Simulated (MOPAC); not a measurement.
# PM6-D3H4 run of TiNH3OF2 (SMILES [NH2][Ti]([OH])([F])[F])

Aim: the adiabatic ionisation energy of TiNH3OF2 at PM6-D3H4, from 2 runs. 

Program for the calculation: MOPAC 23.2.5.

**1. The structure to begin with**

TiNH3OF2: 8 atoms, total charge 0, spin state singlet. SMILES: `[NH2][Ti]([OH])([F])[F]`. All atoms were displaced at random from a relaxed shape. The run starts from this shape.

Bond lengths: N1–Ti2 1.870 Å, Ti2–O3 1.790 Å, Ti2–F4 1.766 Å, Ti2–F5 1.751 Å, N1–H6 1.009 Å, N1–H7 1.007 Å, O3–H8 0.942 Å. Angles: N1–Ti2–O3 106.0°, N1–Ti2–F4 109.5°, N1–Ti2–F5 110.2°, O3–Ti2–F4 112.2°, O3–Ti2–F5 112.1°, F4–Ti2–F5 106.9°, Ti2–N1–H6 123.8°, Ti2–N1–H7 124.1°, Ti2–O3–H8 143.1°, H6–N1–H7 112.2°.

**2. A geometry optimisation at PM6-D3H4**

Input file calc.mop:

```
BONDS EF CYCLES=300 DISP PRECISE GNORM=0.01 PM6-D3H4 AUX(PRECISION=6) T=10M THREADS=1
F2H3NOTi
[NH2][Ti]([OH])([F])[F]
N     -0.478470     1.303571    -0.172381
Ti     0.449561    -0.319653    -0.206590
O     -0.552666    -1.480365     0.716088
F      0.687499    -0.827082    -1.881601
F      2.040893    -0.119766     0.494826
H     -0.177363     2.131615    -0.663065
H     -1.344448     1.448582     0.321688
H     -0.507271    -2.185938     1.338382
```

Run with:

```bash
$ mopac calc.mop
```

calc.out, cut to the lines that bear on the results:

```text
MOPAC v23.2.5
PM6-D3H4 CALCULATION RESULTS
[...]
 *  GNORM      - EXIT WHEN GRADIENT NORM DROPS BELOW 0.010
[...]
           Empirical Formula: H3 N O Ti F2  =     8 atoms
      MOLECULAR POINT GROUP   :   C1
[...]
 CYCLE:     1 TIME:   0.004 TIME LEFT: 10.00M  GRAD.:    87.007 HEAT: -258.6321
[...]
 CYCLE:    52 TIME:   0.000 TIME LEFT: 10.00M  GRAD.:     0.004 HEAT: -269.8146
[...]
     SCF FIELD WAS ACHIEVED
[...]
                              SUM =       -269.81461 KCAL/MOL = FINAL HEAT OF FORMATION
          TOTAL ENERGY            =      -1528.14816 EV
          ELECTRONIC ENERGY       =      -3621.01353 EV
          CORE-CORE REPULSION     =       2092.86537 EV
          COSMO AREA              =        116.07 SQUARE ANGSTROMS
          COSMO VOLUME            =        105.13 CUBIC ANGSTROMS
          GRADIENT NORM           =          0.00409          =       0.00144 PER ATOM
          IONIZATION POTENTIAL    =         10.828135 EV
          HOMO LUMO ENERGIES (EV) =        -10.828 -1.638
          NO. OF FILLED LEVELS    =         16
          MOLECULAR WEIGHT        =        118.9266         POINT GROUP:  Cs
[...]
                             CARTESIAN COORDINATES
   1    N       -0.510559162     1.334714465    -0.164671472
   2   Ti        0.379070834    -0.326747342    -0.151952486
   3    O       -0.442942774    -1.623703146     0.764438323
   4    F        0.702996138    -0.807469282    -1.883624223
   5    F        2.086892958    -0.048782837     0.431847971
   6    H        0.068264058     2.009036780    -0.732019086
   7    H       -1.346196920     1.813772295     0.178097856
   8    H       -0.849736905    -2.317982025     1.235096996
           Empirical Formula: H3 N O Ti F2  =     8 atoms
      MOLECULAR POINT GROUP   :   Cs
[...]
              NET ATOMIC CHARGES AND DIPOLE CONTRIBUTIONS
  ATOM NO.   TYPE          CHARGE      No. of ELECS.   s-Pop       p-Pop       d-Pop
    1          N          -0.592567        5.5926     1.55361     4.03896
    2         Ti           1.089812        2.9102     0.01686     0.62523     2.26810
    3          O          -0.490854        6.4909     1.62475     4.86610
    4          F          -0.423290        7.4233     1.93358     5.48971
    5          F          -0.423297        7.4233     1.93358     5.48971
    6          H           0.250349        0.7497     0.74965
    7          H           0.238355        0.7616     0.76165
    8          H           0.351492        0.6485     0.64851
 DIPOLE           X         Y         Z       TOTAL
 POINT-CHG.    -4.084     0.639     2.232     4.698
 HYBRID         0.164     0.369    -0.219     0.460
 SUM           -3.920     1.008     2.012     4.520
[...]
 * JOB ENDED NORMALLY *
[...]
```

It took 0.1 s on 1 thread of Intel Xeon 6975P-C (Granite Rapids), shared host.

The path in brief:

| step | energy from the first frame kept (eV) | largest force (eV/Å) |
| --- | --- | --- |
| 0 | 0.0000 | 2.0929 |
| 3 | -0.2605 | 1.3929 |
| 6 | -0.4052 | 1.0075 |
| 9 | -0.4371 | 0.2005 |
| 12 | -0.4635 | 0.2627 |
| 15 | -0.4725 | 0.1154 |
| 18 | -0.4782 | 0.0565 |
| 21 | -0.4794 | 0.0764 |
| 24 | -0.4809 | 0.0315 |
| 27 | -0.4830 | 0.1115 |
| 30 | -0.4841 | 0.0276 |
| 33 | -0.4847 | 0.0324 |
| 36 | -0.4849 | 0.0073 |
| 39 | -0.4849 | 0.0062 |
| 42 | -0.4849 | 0.0015 |
| 45 | -0.4849 | 0.0004 |
| 48 | -0.4849 | 0.0014 |
| 51 | -0.4849 | 0.0001 |

After the run. Bond lengths: N1–Ti2 1.885 Å, Ti2–O3 1.788 Å, Ti2–F4 1.826 Å, Ti2–F5 1.826 Å, N1–H6 1.054 Å, N1–H7 1.022 Å, O3–H8 0.932 Å. Angles: N1–Ti2–O3 115.2°, N1–Ti2–F4 108.0°, N1–Ti2–F5 108.0°, O3–Ti2–F4 112.1°, O3–Ti2–F5 112.1°, F4–Ti2–F5 100.2°, Ti2–N1–H6 108.0°, Ti2–N1–H7 142.8°, Ti2–O3–H8 178.2°, H6–N1–H7 109.2°.

**3. The doublet cation: a structure relaxation at PM6-D3H4**

Input file job.mop:

```
GNORM=0.05 CYCLES=300 CHARGE=1 DOUBLET DISP PM6-D3H4 AUX(PRECISION=6) T=10M THREADS=1
F2H3NOTi

N     -0.510559 +1     1.334714 +1    -0.164671 +1
Ti     0.379071 +1    -0.326747 +1    -0.151952 +1
O     -0.442943 +1    -1.623703 +1     0.764438 +1
F      0.702996 +1    -0.807469 +1    -1.883624 +1
F      2.086893 +1    -0.048783 +1     0.431848 +1
H      0.068264 +1     2.009037 +1    -0.732019 +1
H     -1.346197 +1     1.813772 +1     0.178098 +1
H     -0.849737 +1    -2.317982 +1     1.235097 +1
```

Run with:

```bash
$ mopac job.mop
```

job.out, cut to the lines that bear on the results:

```text
MOPAC v23.2.5
PM6-D3H4 CALCULATION RESULTS
[...]
 *  GNORM      - EXIT WHEN GRADIENT NORM DROPS BELOW 0.050
[...]
           Empirical Formula: H3 N O Ti F2  =     8 atoms
      MOLECULAR POINT GROUP   :   Cs
[...]
 CYCLE:     1 TIME:   0.008 TIME LEFT: 10.00M  GRAD.:   184.876 HEAT: -38.78253
[...]
 CYCLE:    40 TIME:   0.000 TIME LEFT: 10.00M  GRAD.:     0.047 HEAT: -64.28933
[...]
     SCF FIELD WAS ACHIEVED
[...]
                              SUM =        -64.28933 KCAL/MOL = FINAL HEAT OF FORMATION
          TOTAL ENERGY            =      -1519.22969 EV
          ELECTRONIC ENERGY       =      -3563.11445 EV
          CORE-CORE REPULSION     =       2043.88476 EV
          COSMO AREA              =        121.13 SQUARE ANGSTROMS
          COSMO VOLUME            =        110.14 CUBIC ANGSTROMS
          GRADIENT NORM           =          0.04672          =       0.01652 PER ATOM
          IONIZATION POTENTIAL    =         18.314503 EV
          ALPHA SOMO LUMO (EV)    =        -18.370 -7.014
          BETA  SOMO LUMO (EV)    =        -18.315 -7.290
          NO. OF ALPHA ELECTRONS  =         16
          NO. OF BETA  ELECTRONS  =         15
          MOLECULAR WEIGHT        =        118.9266         POINT GROUP:  Cs
[...]
              NET ATOMIC CHARGES AND DIPOLE CONTRIBUTIONS
  ATOM NO.   TYPE          CHARGE      No. of ELECS.   s-Pop       p-Pop       d-Pop
    1          N          -0.253064        5.2531     1.61115     3.64191
    2         Ti           1.541912        2.4581     0.01154     0.53893     1.90761
    3          O          -0.478729        6.4787     1.63180     4.84692
    4          F          -0.362038        7.3620     1.92870     5.43334
    5          F          -0.362074        7.3621     1.92870     5.43337
    6          H           0.265374        0.7346     0.73463
    7          H           0.259816        0.7402     0.74018
    8          H           0.388803        0.6112     0.61120
 DIPOLE           X         Y         Z       TOTAL
 POINT-CHG.    -4.831     1.767     2.308     5.638
 HYBRID        -0.043     0.864    -0.256     0.902
 SUM           -4.875     2.631     2.051     5.907
[...]
                    (S**2)  =    0.760371
[...]
 * JOB ENDED NORMALLY *
[...]
```

Wall time 0.1 s (1 thread of Intel Xeon 6975P-C (Granite Rapids), shared host).

The path in brief:

| step | energy from the first frame kept (eV) | largest force (eV/Å) |
| --- | --- | --- |
| 0 | 0.0000 | 6.5656 |
| 2 | -0.7945 | 1.9180 |
| 4 | -0.9764 | 1.0929 |
| 6 | -1.0668 | 0.4236 |
| 8 | -1.0850 | 0.2611 |
| 10 | -1.0982 | 0.1691 |
| 12 | -1.1037 | 0.1332 |
| 14 | -1.1054 | 0.0367 |
| 16 | -1.1056 | 0.0131 |
| 18 | -1.1056 | 0.0161 |
| 20 | -1.1057 | 0.0101 |
| 22 | -1.1058 | 0.0112 |
| 24 | -1.1059 | 0.0224 |
| 26 | -1.1059 | 0.0139 |
| 28 | -1.1059 | 0.0083 |
| 30 | -1.1060 | 0.0094 |
| 32 | -1.1061 | 0.0137 |
| 34 | -1.1061 | 0.0026 |
| 36 | -1.1061 | 0.0018 |
| 38 | -1.1061 | 0.0016 |
| 39 | -1.1061 | 0.0010 |

After the run. Bond lengths: N1–Ti2 2.309 Å, Ti2–O3 1.764 Å, Ti2–F4 1.780 Å, Ti2–F5 1.780 Å, N1–H6 1.036 Å, N1–H7 1.032 Å, O3–H8 0.960 Å. Angles: N1–Ti2–O3 109.0°, N1–Ti2–F4 94.6°, N1–Ti2–F5 94.6°, O3–Ti2–F4 117.6°, O3–Ti2–F5 117.6°, F4–Ti2–F5 116.8°, Ti2–N1–H6 121.5°, Ti2–N1–H7 127.7°, Ti2–O3–H8 177.5°, H6–N1–H7 110.8°.

**4. What came out**

Level: PM6-D3H4.

```
                                                               quantity            value
                               run 1, PM6-D3H4: total energy at the end     -56.15841 Eh
                                         run 1, PM6-D3H4: dipole moment           4.52 D
                                           run 1, PM6-D3H4: HOMO energy        -10.83 eV
                                           run 1, PM6-D3H4: LUMO energy         -1.64 eV
                                         run 1, PM6-D3H4: HOMO–LUMO gap          9.19 eV
                                     run 1, PM6-D3H4: dispersion energy     -2.72 kJ/mol
                                     run 1, PM6-D3H4: heat of formation  -269.8 kcal/mol
                                doublet cation: total energy at the end     -55.83066 Eh
                             doublet cation: HOMO energy (over α and β)        -18.32 eV
                             doublet cation: LUMO energy (over α and β)         -7.29 eV
                                      doublet cation: dispersion energy     -2.96 kJ/mol
                                      doublet cation: heat of formation   -64.3 kcal/mol
                                                   doublet cation: ⟨S²⟩            0.760
adiabatic ionisation energy (to the doublet cation, no zero-point term)         8.912 eV
```

The adiabatic ionisation energy (to the doublet cation, no zero-point term) is 8.91 eV (206 kcal/mol). The optimisation (run 1, PM6-D3H4) took 51 steps and changed the energy by -0.485 eV. The optimisation (doublet cation) took 39 steps and changed the energy by -1.106 eV.
